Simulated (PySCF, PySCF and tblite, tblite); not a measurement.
# C6H9F3S: conformers and averaged spectra

Aim: find the conformers of C6H9F3S (`FC(F)(F)C1CCSCC1`), weigh them, and average their properties.

Computed with tblite 0.8.0 (tight binding) and PySCF 2.14.0 (DFT, with response routines of our own); each step states its level. Atoms count from 0 throughout.

## Step 1: The molecule as given

19 atoms, charge 0, multiplicity 1; geometry from: MMFF94s geometry.

Bonds of the start (Å): C1–C4 1.52, C1–F2 1.37, C1–F3 1.35, C4–C5 1.54, C4–C9 1.53, C4–H10 1.09, C5–C6 1.53, C5–H11 1.09, C5–H12 1.10, C6–H13 1.09, C6–H14 1.10, C6–S7 1.81, C8–C9 1.53, C8–H15 1.11, C8–H16 1.09, C9–H17 1.10, C9–H18 1.09, F0–C1 1.34, S7–C8 1.82.

## Step 2: GFN2-xTB relaxation, conformer 1

The job: settings as JSON, then the geometry in Å.

```
{"job": {"xc": "GFN2-xTB", "basis": "xTB", "kind": "relax"}, "charge": 0, "multiplicity": 1}
F     -2.789900    -0.501000     0.842200
C     -1.718900    -1.170400     0.395000
F     -1.494900    -2.201600     1.265600
F     -2.015200    -1.693400    -0.809300
C     -0.496900    -0.266000     0.343500
C     -0.779000     0.924200    -0.598700
C      0.379200     1.921200    -0.666000
S      1.896000     1.153000    -1.297500
C      2.019800    -0.234100    -0.131100
C      0.735600    -1.064400    -0.101400
H     -0.316300     0.122100     1.345200
H     -1.018100     0.562600    -1.603900
H     -1.669200     1.461200    -0.231400
H      0.117300     2.748500    -1.326000
H      0.582100     2.349000     0.328900
H      2.238300     0.167000     0.875300
H      2.860900    -0.854900    -0.430500
H      0.892900    -1.905600     0.587100
H      0.566500    -1.508100    -1.087400
```

The run is started by

```
$ OMP_NUM_THREADS=1 python ens_run.py task.json out
```

One launch serves the whole session.

Log:

```text
step      E/eV     max force
  0    -949.91365    0.859
  1    -949.95560    0.432
  2    -949.97348    0.277
  3    -949.97850    0.137
  4    -949.98143    0.093
  5    -949.98358    0.148
  6    -949.98619    0.151
  7    -949.98794    0.118
  8    -949.98890    0.064
  9    -949.98946    0.066
 10    -949.99010    0.060
 11    -949.99095    0.073
 12    -949.99193    0.082
 13    -949.99285    0.073
 14    -949.99357    0.049
 15    -949.99406    0.051
 16    -949.99436    0.033
 17    -949.99436    0.033
 18    -949.99446    0.024
 19    -949.99461    0.021
 20    -949.99467    0.024
 21    -949.99480    0.021
 22    -949.99488    0.019
 23    -949.99494    0.020
 24    -949.99500    0.020
 25    -949.99507    0.021
 26    -949.99514    0.022
 27    -949.99522    0.024
 28    -949.99530    0.025
 29    -949.99536    0.016
 30    -949.99540    0.014
 31    -949.99543    0.010
 32    -949.99545    0.012
 33    -949.99547    0.008
 34    -949.99548    0.009
 35    -949.99549    0.008
 36    -949.99550    0.008
 37    -949.99551    0.008
 38    -949.99552    0.007
 39    -949.99553    0.009
 40    -949.99554    0.011
 41    -949.99555    0.012
 42    -949.99556    0.009
 43    -949.99557    0.006
 44    -949.99557    0.007
 45    -949.99558    0.006
 46    -949.99558    0.005
 47    -949.99558    0.005
 48    -949.99559    0.005
 49    -949.99559    0.006
 50    -949.99560    0.005
 51    -949.99560    0.006
 52    -949.99561    0.005
 53    -949.99561    0.007
 54    -949.99561    0.007
 55    -949.99562    0.004
 56    -949.99562    0.003
```

Hardware: 1 thread of Arm Neoverse V1, shared host.

Relaxing gained 0.082 eV and moved the atoms by 0.05 Å on average (rms).

**GFN2-xTB relaxation, conformer 2**

The job: settings as JSON, then the geometry in Å.

```
{"job": {"xc": "GFN2-xTB", "basis": "xTB", "kind": "relax"}, "charge": 0, "multiplicity": 1}
F     -2.686400     0.410800    -0.602200
C     -1.691900    -0.468200    -0.451000
F     -2.234100    -1.662000    -0.103300
F     -1.089800    -0.620600    -1.646500
C     -0.724900    -0.005300     0.651900
C     -0.153000     1.389800     0.344900
C      0.854900     1.450400    -0.803000
S      2.294700     0.387400    -0.483400
C      1.432100    -1.184400    -0.170600
C      0.376500    -1.036000     0.931000
H     -1.322300     0.084200     1.561500
H     -0.973800     2.080500     0.131100
H      0.324300     1.776500     1.269200
H      0.400700     1.168000    -1.755100
H      1.215500     2.482400    -0.909700
H      2.173300    -1.917100     0.149100
H      0.989800    -1.544800    -1.100600
H      0.881600    -0.769800     1.865400
H     -0.077100    -2.012500     1.114000
```

Log:

```text
step      E/eV     max force
  0    -949.83572    0.949
  1    -949.87177    0.432
  2    -949.89227    0.180
  3    -949.89711    0.137
  4    -949.90114    0.122
  5    -949.90394    0.139
  6    -949.90666    0.120
  7    -949.90814    0.104
  8    -949.90904    0.064
  9    -949.90977    0.061
 10    -949.91058    0.069
 11    -949.91142    0.062
 12    -949.91233    0.072
 13    -949.91342    0.067
 14    -949.91475    0.092
 15    -949.91597    0.093
 16    -949.91674    0.056
 17    -949.91716    0.038
 18    -949.91716    0.038
 19    -949.91732    0.036
 20    -949.91780    0.033
 21    -949.91793    0.033
 22    -949.91827    0.029
 23    -949.91842    0.027
 24    -949.91856    0.025
 25    -949.91867    0.029
 26    -949.91884    0.036
 27    -949.91903    0.038
 28    -949.91923    0.033
 29    -949.91942    0.036
 30    -949.91960    0.039
 31    -949.91977    0.036
 32    -949.91994    0.040
 33    -949.92009    0.039
 34    -949.92025    0.031
 35    -949.92040    0.033
 36    -949.92053    0.025
 37    -949.92061    0.019
 38    -949.92065    0.017
 39    -949.92068    0.015
 40    -949.92070    0.017
 41    -949.92073    0.017
 42    -949.92076    0.019
 43    -949.92079    0.016
 44    -949.92082    0.011
 45    -949.92084    0.010
 46    -949.92085    0.008
 47    -949.92085    0.006
 48    -949.92086    0.005
 49    -949.92087    0.004
 50    -949.92087    0.004
```

The energy fell by 0.085 eV, and the atoms moved 0.07 Å (root mean square).

## Step 3: Shieldings, conformer 1: wB97X-D/6-31G*

The job: settings as JSON, then the geometry in Å.

```
{"job": {"xc": "wB97X-D", "basis": "6-31G*", "kind": "nmr", "pop": true}, "charge": 0, "multiplicity": 1}
F     -2.790227    -0.507646     0.856969
C     -1.699885    -1.159724     0.421525
F     -1.513458    -2.184296     1.269516
F     -2.027122    -1.699924    -0.760590
C     -0.481194    -0.252265     0.338133
C     -0.776664     0.915915    -0.608680
C      0.378800     1.902598    -0.643150
S      1.879078     1.134033    -1.327980
C      1.995920    -0.220389    -0.118709
C      0.733728    -1.066972    -0.118660
H     -0.311413     0.127925     1.352759
H     -0.953072     0.529126    -1.615041
H     -1.680124     1.434520    -0.277662
H      0.151602     2.743537    -1.295344
H      0.614279     2.275471     0.354961
H      2.182280     0.217135     0.863388
H      2.859440    -0.811478    -0.417116
H      0.874505    -1.919044     0.551372
H      0.553722    -1.449272    -1.126109
```

Log:

```text
coarse grid: 16984 points
cycle   1  E = -931.4932025544  dE =  1.808e+00  |g| = 9.615e-01  |ddm| = 4.019e+00
cycle   2  E = -931.4819880277  dE =  1.121e-02  |g| = 1.092e+00  |ddm| = 1.280e+00
cycle   3  E = -931.6700542488  dE = -1.881e-01  |g| = 5.020e-02  |ddm| = 6.306e-01
cycle   4  E = -931.6706134266  dE = -5.592e-04  |g| = 2.423e-02  |ddm| = 8.291e-02
cycle   5  E = -931.6707649033  dE = -1.515e-04  |g| = 4.710e-03  |ddm| = 3.127e-02
cycle   6  E = -931.6707715363  dE = -6.633e-06  |g| = 1.025e-03  |ddm| = 8.240e-03
final grid: 162160 points
cycle   7  E = -931.6154883427  dE = -1.662e-04  |g| = 1.105e-02  |ddm| = 4.680e-02
cycle   8  E = -931.6154919774  dE = -3.635e-06  |g| = 1.120e-02  |ddm| = 1.816e-02
cycle   9  E = -931.6155138733  dE = -2.190e-05  |g| = 6.924e-04  |ddm| = 8.146e-03
cycle  10  E = -931.6155139879  dE = -1.146e-07  |g| = 4.137e-04  |ddm| = 1.091e-03
cycle  11  E = -931.6155140250  dE = -3.703e-08  |g| = 9.630e-05  |ddm| = 4.436e-04
cycle  12  E = -931.6155140274  dE = -2.415e-09  |g| = 1.804e-05  |ddm| = 1.359e-04
cycle  13  E = -931.6155140276  dE = -1.958e-10  |g| = 5.535e-06  |ddm| = 6.044e-05
converged SCF energy = -931.6155140276

GIAO shielding tensors (ppm)
atom      isotropic    diamagn.    paramagn.     s11        s22        s33       span
  0 F      287.756     472.766    -185.010    204.088    295.424    363.757    159.669
  1 C       68.313     243.761    -175.448     62.901     67.313     74.726     11.826
  2 F      287.757     472.917    -185.160    204.077    295.491    363.704    159.627
  3 F      294.931     474.491    -179.560    216.042    307.744    361.007    144.965
  4 C      152.606     247.188     -94.582    143.207    145.665    168.947     25.740
  5 C      167.918     245.854     -77.937    157.527    171.504    174.723     17.196
  6 C      166.139     247.478     -81.338    159.424    165.632    173.362     13.938
  7 S      542.097    1054.278    -512.181    419.971    536.002    670.319    250.349
  8 C      166.151     247.497     -81.346    159.421    165.654    173.378     13.956
  9 C      167.934     245.949     -78.015    157.549    171.513    174.739     17.190
 10 H       30.644      32.124      -1.479     27.666     30.437     33.830      6.164
 11 H       30.651      30.822      -0.171     26.740     30.410     34.804      8.064
 12 H       30.320      30.619      -0.299     24.294     30.677     35.989     11.695
 13 H       30.021      28.986       1.035     24.256     28.045     37.763     13.508
 14 H       30.009      30.187      -0.178     24.981     29.102     35.943     10.962
 15 H       30.007      30.217      -0.209     24.977     29.102     35.943     10.966
 16 H       30.021      29.015       1.006     24.254     28.046     37.763     13.509
 17 H       30.320      30.686      -0.366     24.293     30.678     35.990     11.697
 18 H       30.652      30.873      -0.222     26.741     30.410     34.804      8.063
```

It took 45 s on 1 thread of Arm Neoverse V1, shared host; peak memory 0.81 GiB.

In short: HOMO -8.26 eV, LUMO 3.03 eV; dipole 1.44 D.

The fields below are evaluated on a grid from the run's orbitals.

Frontier orbitals at wB97X-D/6-31G*, with the share of their density that lies nearest to each atom:

```
orbital  energy (eV)                                                   lies on
   HOMO        -8.26                                                   S7 78 %
   LUMO         3.03  S7 50 %; C6, C8 about 11 % each; H13, H16 about 6 % each
```

ELF in a plane through or near 8 of the atoms.

Ten even steps from ' ' (0.00) to '@' (1.00):
```
                                                        
                                                        
                                                        
              ::++==..      ++##**::                    
            ..**%%##==    --@@@@@@**                    
            ..++%%%%**::..**@@@@@@==  ..--::..          
              --****==++++**@@@@@@  ..++####++::        
        ..    ::++==::**%%++++++::  --####%%%%**..      
      --++++==--++**++++++++%%##==::--**##%%%%++..      
    ..##%%%%%%##==--..    ======::@@==..++--..          
    ..##%%%%%%##==--..    ====**::@@==::++--..          
      --++++==--++**++++++**%%##==::--**##%%%%**..      
        ..    ::++--::**##++++++::  --######%%**..      
              --****==++++**@@@@%%  ..++####++::        
            ..++%%%%**::..++@@@@@@--  ..--::..          
            ..**%%##==    --@@@@@@**                    
              ::====..      ++##**::                    
                                                        
                                                        
                                                        
```
The map spans 10.7 Å across and 9.8 Å up, centred on the molecule. Atoms in the plane (x, y in Å): F0 (2.7, 1.1), C1 (2.1, 0.0), F2 (2.7, -1.1), C4 (0.6, 0.0), C6 (-1.5, 1.4), C8 (-1.5, -1.4), H12 (0.5, 2.1), H17 (0.5, -2.1).

On the surface of density 0.002 e/bohr³ the electrostatic potential runs from -1.03 V near S7 to 1.11 V near H10.

## Step 4: Single-point energy, conformer 1: PBE0/def2-SVP

Changed since step 3:

```diff
@@ -1,2 +1,2 @@
-{"job": {"xc": "wB97X-D", "basis": "6-31G*", "kind": "nmr", "pop": true}, "charge": 0, "multiplicity": 1}
+{"job": {"xc": "PBE0", "basis": "def2-SVP", "kind": "sp"}, "charge": 0, "multiplicity": 1}
 F     -2.790227    -0.507646     0.856969
```

Log:

```text
coarse grid: 16984 points
cycle   1  E = -930.3351237518  dE =  1.393e+00  |g| = 8.858e-01  |ddm| = 4.564e+00
cycle   2  E = -930.2172028744  dE =  1.179e-01  |g| = 1.256e+00  |ddm| = 1.702e+00
cycle   3  E = -930.4781889784  dE = -2.610e-01  |g| = 6.019e-02  |ddm| = 9.965e-01
cycle   4  E = -930.4788244145  dE = -6.354e-04  |g| = 3.153e-02  |ddm| = 1.129e-01
cycle   5  E = -930.4790568455  dE = -2.324e-04  |g| = 6.921e-03  |ddm| = 4.134e-02
cycle   6  E = -930.4790683970  dE = -1.155e-05  |g| = 1.085e-03  |ddm| = 1.271e-02
cycle   7  E = -930.4790686618  dE = -2.648e-07  |g| = 4.749e-04  |ddm| = 2.517e-03
final grid: 162160 points
cycle   8  E = -930.5894758605  dE = -6.589e-05  |g| = 9.700e-03  |ddm| = 5.667e-02
cycle   9  E = -930.5894590235  dE =  1.684e-05  |g| = 1.306e-02  |ddm| = 2.372e-02
cycle  10  E = -930.5894982585  dE = -3.923e-05  |g| = 7.550e-04  |ddm| = 1.453e-02
cycle  11  E = -930.5894983957  dE = -1.372e-07  |g| = 1.247e-04  |ddm| = 1.640e-03
cycle  12  E = -930.5894983985  dE = -2.845e-09  |g| = 5.463e-05  |ddm| = 2.191e-04
cycle  13  E = -930.5894983992  dE = -6.994e-10  |g| = 1.082e-05  |ddm| = 8.913e-05
converged SCF energy = -930.5894983992
```

Run time: 15 s. Hardware: 1 thread of Arm Neoverse V1, shared host; peak memory 0.67 GiB.

Key values: HOMO -6.44 eV, LUMO 1.32 eV; dipole 1.55 D.

(Continued in part 2 of 2.)
